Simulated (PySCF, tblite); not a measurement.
# C₅H₁₂GeN₂: geometry, infrared bands and NMR shifts

Wanted: the infrared bands and NMR shifts of C₅H₁₂GeN₂ (`CCC1=N[N]([GeH3])CC1`), by calculation.

Computed with tblite 0.8.0 and PySCF 2.14.0, with density-fitted response routines of our own, on a single molecule in the gas phase. Atoms are numbered from 0 throughout.

## (1) The starting structure

20 atoms, charge 0, multiplicity 1; geometry from: force field or distance geometry start.

Bonds of the start (Å): C0–C1 1.54, C1–C2 1.49, C2–N3 1.30, N3–N4 1.39, N4–Ge5 1.86, N4–C6 1.45, C6–C7 1.54, C7–C2 1.49, C0–H8 1.11, C0–H9 1.10, C0–H10 1.11, C1–H11 1.10, C1–H12 1.10, Ge5–H13 1.54, Ge5–H14 1.56, Ge5–H15 1.55, C6–H16 1.11, C6–H17 1.12, C7–H18 1.11, C7–H19 1.11.

## (2) Optimising the geometry with GFN2-xTB

The job: settings as JSON, then the geometry in Å.

```
{"job": {"kind": "relax", "xc": "GFN2-xTB", "basis": "xTB"}, "charge": 0, "multiplicity": 1}
C      2.765900     0.342400     0.904900
C      2.132100     0.385100    -0.496600
C      0.690100     0.029500    -0.430400
N     -0.191300     0.789300     0.139800
N     -1.453300     0.207600     0.029700
Ge    -3.001300     0.972100     0.731900
C     -1.406700    -1.033500    -0.721400
C      0.086800    -1.182800    -1.056500
H      2.274800     1.090500     1.567600
H      3.835000     0.584300     0.841000
H      2.641900    -0.668300     1.349600
H      2.253900     1.391700    -0.922200
H      2.665500    -0.342900    -1.128600
H     -4.210000     0.069700     0.407700
H     -2.846000     1.112900     2.273100
H     -3.212800     2.377100     0.124400
H     -2.025000    -0.954700    -1.634000
H     -1.760000    -1.879500    -0.077400
H      0.507500    -2.103500    -0.599900
H      0.247700    -1.176300    -2.153700
```

Started as:

```console
> OMP_NUM_THREADS=1 python probes_run.py task.json out
```

One launch serves the whole session: the jobs run in the order shown.

The program printed:

```text
step      E/eV     max force
  0    -668.60842    1.797
  1    -668.71320    1.250
  2    -668.76015    0.622
  3    -668.78931    0.537
  4    -668.81417    0.328
  5    -668.82251    0.210
  6    -668.83037    0.164
  7    -668.83536    0.175
  8    -668.84093    0.177
  9    -668.84466    0.135
 10    -668.84752    0.099
 11    -668.84966    0.124
 12    -668.85138    0.088
 13    -668.85254    0.074
 14    -668.85341    0.057
 15    -668.85424    0.076
 16    -668.85513    0.078
 17    -668.85601    0.073
 18    -668.85679    0.075
 19    -668.85754    0.084
 20    -668.85843    0.091
 21    -668.85969    0.098
 22    -668.86144    0.110
 23    -668.86354    0.117
 24    -668.86557    0.127
 25    -668.86743    0.127
 26    -668.86930    0.112
 27    -668.87115    0.110
 28    -668.87272    0.076
 29    -668.87377    0.061
 30    -668.87443    0.059
 31    -668.87498    0.069
 32    -668.87551    0.060
 33    -668.87596    0.048
 34    -668.87628    0.037
 35    -668.87649    0.031
 36    -668.87665    0.030
 37    -668.87681    0.038
 38    -668.87700    0.038
 39    -668.87721    0.034
 40    -668.87744    0.034
 41    -668.87764    0.032
 42    -668.87780    0.038
 43    -668.87793    0.029
 44    -668.87803    0.017
 45    -668.87811    0.022
 46    -668.87819    0.024
 47    -668.87829    0.030
 48    -668.87842    0.032
 49    -668.87857    0.031
 50    -668.87872    0.032
 51    -668.87884    0.029
 52    -668.87895    0.024
 53    -668.87910    0.030
 54    -668.87930    0.039
 55    -668.87959    0.043
 56    -668.87994    0.045
 57    -668.88034    0.054
 58    -668.88083    0.060
 59    -668.88151    0.067
 60    -668.88241    0.083
 61    -668.88339    0.070
 62    -668.88417    0.052
 63    -668.88477    0.063
 64    -668.88393    0.195
 65    -668.88552    0.058
 66    -668.88584    0.043
 67    -668.88691    0.065
 68    -668.88718    0.055
 69    -668.88780    0.045
 70    -668.88808    0.043
 71    -668.88859    0.071
 72    -668.88923    0.090
 73    -668.89018    0.088
 74    -668.89117    0.093
 75    -668.89253    0.100
 76    -668.89407    0.098
 77    -668.89654    0.110
 78    -668.89806    0.089
 79    -668.89950    0.088
 80    -668.90035    0.088
 81    -668.90121    0.081
 82    -668.90199    0.071
 83    -668.90259    0.084
 84    -668.90314    0.048
 85    -668.90369    0.043
 86    -668.90410    0.047
 87    -668.90459    0.038
 88    -668.90487    0.038
 89    -668.90519    0.045
 90    -668.90570    0.051
 91    -668.90650    0.056
 92    -668.90745    0.073
 93    -668.90836    0.085
 94    -668.90930    0.078
 95    -668.91042    0.070
 96    -668.91155    0.071
 97    -668.91238    0.064
 98    -668.91284    0.051
 99    -668.91312    0.031
100    -668.91338    0.029
101    -668.91359    0.032
102    -668.91374    0.031
103    -668.91387    0.032
104    -668.91404    0.027
105    -668.91428    0.036
106    -668.91461    0.040
107    -668.91504    0.041
108    -668.91546    0.045
109    -668.91593    0.052
110    -668.91647    0.058
111    -668.91714    0.063
112    -668.91808    0.067
113    -668.91937    0.088
114    -668.92088    0.091
115    -668.92215    0.104
116    -668.92323    0.105
117    -668.92432    0.089
118    -668.92598    0.078
119    -668.92732    0.067
120    -668.92843    0.074
121    -668.92929    0.058
122    -668.92988    0.057
123    -668.93044    0.060
124    -668.93099    0.045
125    -668.93141    0.040
126    -668.93161    0.026
127    -668.93175    0.027
128    -668.93188    0.028
129    -668.93202    0.031
130    -668.93223    0.039
131    -668.93249    0.043
132    -668.93270    0.026
133    -668.93285    0.023
134    -668.93294    0.021
135    -668.93300    0.018
136    -668.93306    0.018
137    -668.93312    0.016
138    -668.93319    0.016
139    -668.93324    0.014
140    -668.93327    0.011
141    -668.93330    0.012
142    -668.93333    0.012
143    -668.93336    0.014
144    -668.93339    0.013
145    -668.93343    0.014
146    -668.93348    0.017
147    -668.93353    0.015
148    -668.93357    0.014
149    -668.93361    0.013
150    -668.93365    0.015
151    -668.93370    0.020
152    -668.93377    0.026
153    -668.93387    0.031
154    -668.93398    0.027
155    -668.93408    0.023
156    -668.93416    0.015
157    -668.93423    0.031
158    -668.93429    0.028
159    -668.93438    0.022
160    -668.93445    0.018
161    -668.93450    0.017
162    -668.93454    0.018
163    -668.93459    0.019
164    -668.93466    0.019
165    -668.93476    0.023
166    -668.93484    0.020
167    -668.93490    0.018
168    -668.93495    0.015
169    -668.93500    0.014
170    -668.93504    0.012
171    -668.93507    0.012
172    -668.93510    0.012
173    -668.93513    0.012
174    -668.93516    0.015
175    -668.93517    0.011
176    -668.93518    0.005
```

Relaxation path: (not every step is listed)

| step | energy from step 0 (eV) | largest force (eV/Å) |
| --- | --- | --- |
| 0 | 0.0000 | 1.7969 |
| 1 | -0.1048 | 1.2498 |
| 2 | -0.1517 | 0.6215 |
| 3 | -0.1809 | 0.5374 |
| 4 | -0.2057 | 0.3278 |
| 5 | -0.2141 | 0.2104 |
| 6 | -0.2219 | 0.1637 |
| 7 | -0.2269 | 0.1749 |
| 8 | -0.2325 | 0.1775 |
| 24 | -0.2572 | 0.1269 |
| 40 | -0.2690 | 0.0336 |
| 56 | -0.2715 | 0.0447 |
| 72 | -0.2808 | 0.0903 |
| 88 | -0.2964 | 0.0383 |
| 104 | -0.3056 | 0.0270 |
| 120 | -0.3200 | 0.0735 |
| 136 | -0.3246 | 0.0180 |
| 152 | -0.3253 | 0.0265 |
| 168 | -0.3265 | 0.0150 |
| 171 | -0.3266 | 0.0120 |
| 172 | -0.3267 | 0.0121 |
| 173 | -0.3267 | 0.0122 |
| 174 | -0.3267 | 0.0153 |
| 175 | -0.3267 | 0.0109 |
| 176 | -0.3268 | 0.0051 |

Distances of close pairs at the start and the end, largest changes first:

| bond | before (Å) | after (Å) | change (Å) |
| --- | --- | --- | --- |
| Ge5–H15 | 1.545 | 1.482 | -0.063 |
| N4–Ge5 | 1.864 | 1.810 | -0.054 |
| Ge5–H14 | 1.555 | 1.507 | -0.048 |
| Ge5–H13 | 1.543 | 1.499 | -0.044 |
| N3–N4 | 1.394 | 1.356 | -0.038 |
| C0–H8 | 1.114 | 1.087 | -0.026 |
| C2–C7 | 1.492 | 1.517 | +0.025 |
| C6–H17 | 1.120 | 1.095 | -0.025 |

The next job starts from the end point, and lists it.

## (3) Vibrational analysis with GFN2-xTB

The job: settings as JSON, then the geometry in Å.

```
{"job": {"kind": "ir", "xc": "GFN2-xTB", "basis": "xTB"}, "charge": 0, "multiplicity": 1}
C      2.826524     0.109257     0.667213
C      1.988855     0.669905    -0.484358
C      0.581152     0.189661    -0.427407
N     -0.403962     0.942649    -0.142556
N     -1.577174     0.264611    -0.190043
Ge    -3.024399     1.070468     0.538624
C     -1.347887    -1.158195    -0.472080
C      0.164356    -1.240953    -0.713649
H      2.385559     0.387482     1.621366
H      3.837814     0.506595     0.624208
H      2.882067    -0.975692     0.612818
H      1.979693     1.759200    -0.433949
H      2.435914     0.366714    -1.435525
H     -4.197222     0.722666    -0.327080
H     -3.309763     0.564102     1.929269
H     -2.693559     2.514843     0.531809
H     -1.937552    -1.455125    -1.343972
H     -1.665520    -1.766856     0.381417
H      0.660003    -1.945946    -0.044787
H      0.409953    -1.514707    -1.742136
```

The program printed:

```text
mode    cm-1     km/mol
  1      31.7      0.79
  2      52.7      2.98
  3      85.3      0.90
  4     118.7      2.01
  5     124.8      1.79
  6     179.4      0.90
  7     212.5      0.89
  8     310.9     12.02
  9     326.7     12.75
 10     405.3     11.88
 11     511.6      1.31
 12     531.9    112.51
 13     572.1     88.28
 14     617.5     10.48
 15     745.1    344.82
 16     792.6    150.63
 17     809.9      2.47
 18     831.4     12.14
 19     842.8     38.45
 20     853.3    156.21
 21     901.6      5.72
 22    1000.3     11.98
 23    1015.1      6.05
 24    1033.2     29.26
 25    1062.7     44.75
 26    1080.0      4.85
 27    1090.4      7.75
 28    1120.4      6.67
 29    1140.6    202.52
 30    1196.4      5.77
 31    1216.6      0.07
 32    1241.9      4.39
 33    1290.1     37.22
 34    1305.6     42.98
 35    1335.6     32.60
 36    1405.6      0.99
 37    1461.1      2.30
 38    1464.7      0.93
 39    1490.9      0.31
 40    1502.1      3.32
 41    1504.0      2.72
 42    1692.4     36.10
 43    1925.3    303.38
 44    2009.2    400.01
 45    2147.0    324.39
 46    2897.3     42.51
 47    2937.9     48.67
 48    2949.8     21.34
 49    2954.3     67.26
 50    2979.5     39.19
 51    3002.6     14.74
 52    3033.9     53.29
 53    3037.4     47.81
 54    3042.8     24.46
```

Which atoms move in the most intense modes:

| cm⁻¹ | km/mol | atoms |
| --- | --- | --- |
| 532 | 112.5 | H14 58 %, H13 24 %, H15 10 % |
| 745 | 344.8 | H15 40 %, H13 38 %, H14 18 % |
| 793 | 150.6 | H15 58 %, H14 22 %, H13 18 % |
| 853 | 156.2 | H14 40 %, H13 40 % |
| 1141 | 202.5 | N3 37 %, N4 32 % |
| 1925 | 303.4 | H14 91 % |
| 2009 | 400.0 | H13 89 % |
| 2147 | 324.4 | H15 93 % |

## (4) Shielding tensors: PBE0/pcSseg-1

Same as in step 3 but for these lines:

```diff
@@ -1,2 +1,2 @@
-{"job": {"kind": "ir", "xc": "GFN2-xTB", "basis": "xTB"}, "charge": 0, "multiplicity": 1}
+{"job": {"kind": "nmr", "xc": "PBE0", "basis": "pcSseg-1"}, "charge": 0, "multiplicity": 1}
 C      2.826524     0.109257     0.667213
```

Level: GIAO PBE0/pcSseg-1 NMR shielding, non-relativistic, gas phase.

The program printed:

```text
coarse grid: 73224 points
cycle   1  E = -2383.2676097620  dE =  3.796e-01  |g| = 8.973e-01  |ddm| = 4.154e+00
cycle   2  E = -2383.2571752804  dE =  1.043e-02  |g| = 8.818e-01  |ddm| = 9.960e-01
cycle   3  E = -2383.3360469756  dE = -7.887e-02  |g| = 9.709e-02  |ddm| = 5.805e-01
cycle   4  E = -2383.3368298126  dE = -7.828e-04  |g| = 5.855e-02  |ddm| = 1.067e-01
cycle   5  E = -2383.3375432752  dE = -7.135e-04  |g| = 1.368e-02  |ddm| = 6.072e-02
cycle   6  E = -2383.3375855817  dE = -4.231e-05  |g| = 3.552e-03  |ddm| = 1.460e-02
cycle   7  E = -2383.3375882767  dE = -2.695e-06  |g| = 8.221e-04  |ddm| = 3.494e-03
final grid: 155528 points
cycle   8  E = -2383.3375978708  dE =  1.132e-07  |g| = 1.242e-03  |ddm| = 2.292e-03
cycle   9  E = -2383.3375973749  dE =  4.959e-07  |g| = 2.020e-03  |ddm| = 2.334e-03
cycle  10  E = -2383.3375981767  dE = -8.017e-07  |g| = 9.118e-05  |ddm| = 1.449e-03
cycle  11  E = -2383.3375981785  dE = -1.859e-09  |g| = 2.716e-05  |ddm| = 1.248e-04
cycle  12  E = -2383.3375981786  dE = -1.328e-10  |g| = 1.026e-05  |ddm| = 2.700e-05
converged SCF energy = -2383.3375981786

GIAO shielding tensors (ppm)
atom      isotropic    diamagn.    paramagn.     s11        s22        s33       span
  0 C      171.419     247.176     -75.757    157.808    170.288    186.163     28.355
  1 C      159.195     246.833     -87.639    144.422    159.346    173.816     29.393
  2 C       37.723     258.114    -220.391    -56.753     71.216     98.707    155.459
  3 N     -114.612     326.084    -440.696   -384.643    -84.630    125.436    510.080
  4 N      142.283     334.399    -192.116     72.211     91.289    263.349    191.138
  5 Ge    1477.070    2755.678   -1278.607   1367.213   1412.411   1651.587    284.374
  6 C      135.575     244.260    -108.684    100.562    131.578    174.587     74.025
  7 C      150.701     253.275    -102.574    118.553    159.401    174.148     55.595
  8 H       30.851      30.480       0.371     26.757     29.522     36.274      9.517
  9 H       30.520      27.394       3.126     26.184     27.504     37.870     11.686
 10 H       30.523      30.227       0.296     25.985     29.956     35.628      9.642
 11 H       29.052      30.814      -1.762     24.306     28.709     34.141      9.835
 12 H       29.675      30.365      -0.690     25.335     28.551     35.139      9.804
 13 H       27.230      28.670      -1.440     20.262     22.811     38.618     18.356
 14 H       27.105      28.845      -1.740     20.146     22.670     38.499     18.353
 15 H       26.984      29.296      -2.312     20.024     23.122     37.805     17.782
 16 H       27.941      29.885      -1.944     22.513     27.385     33.924     11.410
 17 H       28.282      30.730      -2.448     22.531     28.399     33.917     11.386
 18 H       28.714      32.356      -3.643     23.877     28.505     33.759      9.882
 19 H       29.096      31.317      -2.220     24.225     27.941     35.123     10.898
```

It took 2.4 min on 1 thread, shared host.

The references, computed at this level on geometries of the same kind, shield at (ppm): 1H TMS 31.72, 13C TMS 186.9, 15N NH3 267.7, 73Ge GeMe4 1331. Their shielding less the atom's gives the shift. The references are single molecules in the gas phase, so shifts against H2O, NH3, PH3, H3PO4 or CFCl3 are not on the usual liquid scales and can be off by tens of ppm. Atoms listed in one row are averaged.

| atoms | environment | σ (ppm) | δ (ppm) |
| --- | --- | --- | --- |
| C2 | C=N carbon | 37.7 | 149.2 |
| C6 | sp3 CH2 bonded to N | 135.6 | 51.3 |
| C7 | sp3 CH2 in a ring | 150.7 | 36.2 |
| C1 | sp3 CH2 | 159.2 | 27.7 |
| C0 | methyl carbon | 171.4 | 15.5 |
| H13, H14, H15 | hydrogen on a germanium bonded to N | 27.11 | 4.61 |
| H16, H17 | hydrogen on an sp3 CH2 bonded to N | 28.11 | 3.61 |
| H18, H19 | hydrogen on an sp3 CH2 in a ring | 28.90 | 2.81 |
| H11, H12 | hydrogen on an sp3 CH2 | 29.36 | 2.35 |
| H8, H9, H10 | hydrogen on a methyl carbon | 30.63 | 1.09 |
| N3 | imine nitrogen | -114.6 | 382.3 |
| N4 | nitrogen bonded to C, Ge, N, in a 5-membered ring | 142.3 | 125.4 |
| Ge5 | germanium bonded to N, 3 H | 1477 | -146 |

The run also stored atomic charges by several schemes (e):

| atoms | Mulliken | IAO | Hirshfeld | ESP fit |
| --- | --- | --- | --- | --- |
| C0 | -0.29 | -0.42 | -0.12 | -0.07 |
| C1 | -0.16 | -0.26 | -0.07 | -0.02 |
| C2 | -0.01 | 0.09 | 0.04 | 0.36 |
| N3 | -0.19 | -0.19 | -0.12 | -0.55 |
| N4 | -0.74 | -0.36 | -0.13 | -0.01 |
| Ge5 | 0.52 | 0.64 | 0.35 | 0.39 |
| C6 | 0.10 | -0.17 | -0.03 | -0.05 |
| C7 | -0.27 | -0.30 | -0.07 | -0.12 |

Mayer bond orders: C0–C1 1.04, C1–C2 1.05, C2–N3 1.81, N3–N4 1.05, N4–Ge5 0.77, N4–C6 0.86, C6–C7 1.06, C7–C2 0.96.

Ring of atoms C2, N3, N4, C6, C7: NICS(0) -2.8, NICS(1) -2.6, NICS(1)zz -2.6 ppm (means of both faces).

The fields below are evaluated on a grid from the run's orbitals.

Frontier orbitals at PBE0/pcSseg-1, with the share of their density that lies nearest to each atom:

| orbital | energy (eV) | lies on |
| --- | --- | --- |
| HOMO | -5.54 | N4 43 %; C2 22 %; N3 10 % |
| LUMO | 0.64 | N3 33 %; C2 28 %; N4 6 % |

ELF in a plane through or near 7 of the atoms.

Ten even steps from '0' (0.00) to '9' (1.00):
```
0000000000000000000000000000
0000000000000000000000000000
0000000000000000001100000000
0000000000000000039997000000
0000000000100000059999100000
0000000017950175019998100000
0000000039980399109985100000
0000032038960499302224662000
0000132042174613554128999100
0000000054192576787359999200
0000000056463421786239998000
0000000023127821552007993000
0000000000026654674000210000
0000000000179952999800000000
0000000000189940999900000000
0000000000048710498400000000
0000000000002100021000000000
0000000000000000000000000000
0000000000000000000000000000
0000000000000000000000000000
```
The map spans 13.6 Å across and 9.9 Å up, centred on the molecule. Atoms in the plane (x, y in Å): C1 (-2.0, 0.5), C2 (-0.6, 0.0), N3 (0.5, 0.8), H13 (4.2, 0.3), H15 (2.8, 2.4), H16 (1.8, -2.0), H19 (-0.5, -2.1).

log10 of the density (e/Å³) in the same plane.

Ten even steps from '0' (-4.0) to '9' (0.7):
```
0000000000000000000000000000
0000000000000000001111000000
0000000000000000123332100000
0000000011111011235554310000
0000001123332233346765321000
0000122345554455557876432100
0000234457765676657876543100
0001345578876799767787654210
0001345679988899887788764310
0001345689999999998778875310
0000234577788877887667764310
0000123466678877876555553200
0000012344568887886533332100
0000000123568877897532110000
0000000012468866786531000000
0000000002356654555420000000
0000000001234433343210000000
0000000000012211111000000000
0000000000000000000000000000
0000000000000000000000000000
```
The map spans 13.6 Å across and 9.9 Å up, centred on the molecule. Atoms in the plane (x, y in Å): C1 (-2.0, 0.5), C2 (-0.6, 0.0), N3 (0.5, 0.8), H13 (4.2, 0.3), H15 (2.8, 2.4), H16 (1.8, -2.0), H19 (-0.5, -2.1).

On the surface of density 0.002 e/bohr³ the electrostatic potential runs from -1.64 V near N3 to 1.00 V near H13.

## (5) Outcome

| quantity | value |
| --- | --- |
| strongest single infrared mode (GFN2-xTB) | 2009 cm⁻¹, 400 km/mol |
| zero-point energy (GFN2-xTB) | 99.2 kcal/mol |
| 13C shifts against TMS (PBE0/pcSseg-1) | 149.2, 51.3, 36.2, 27.7, 15.5 ppm |
| 1H shifts against TMS (PBE0/pcSseg-1, means over atoms taken as alike) | 4.61, 3.61, 2.81, 2.35, 1.09 ppm |
| 15N shifts against NH3 (PBE0/pcSseg-1) | 382.3, 125.4 ppm |
| 73Ge shifts against GeMe4 (PBE0/pcSseg-1) | -146 ppm |
| surface potential, least and greatest | -1.64 V and 1.00 V |

In words: Over 176 steps the energy fell by 0.327 eV; of the close pairs, Ge5–H15 changed most, 1.545 to 1.482 Å. No mode is imaginary among the 54: a minimum at this level. The strongest single mode, at 2009 cm⁻¹, moves mainly H13. Unscaled tight-binding wavenumbers are off by several per cent, some by more. Its intensities can rank the bands wrongly. At PBE0/pcSseg-1: Shielding is most anisotropic at N3 (span 510 ppm, paramagnetic term -441 ppm). Spin-orbit coupling is left out, which matters for shieldings and couplings at and beside the heavy atoms.
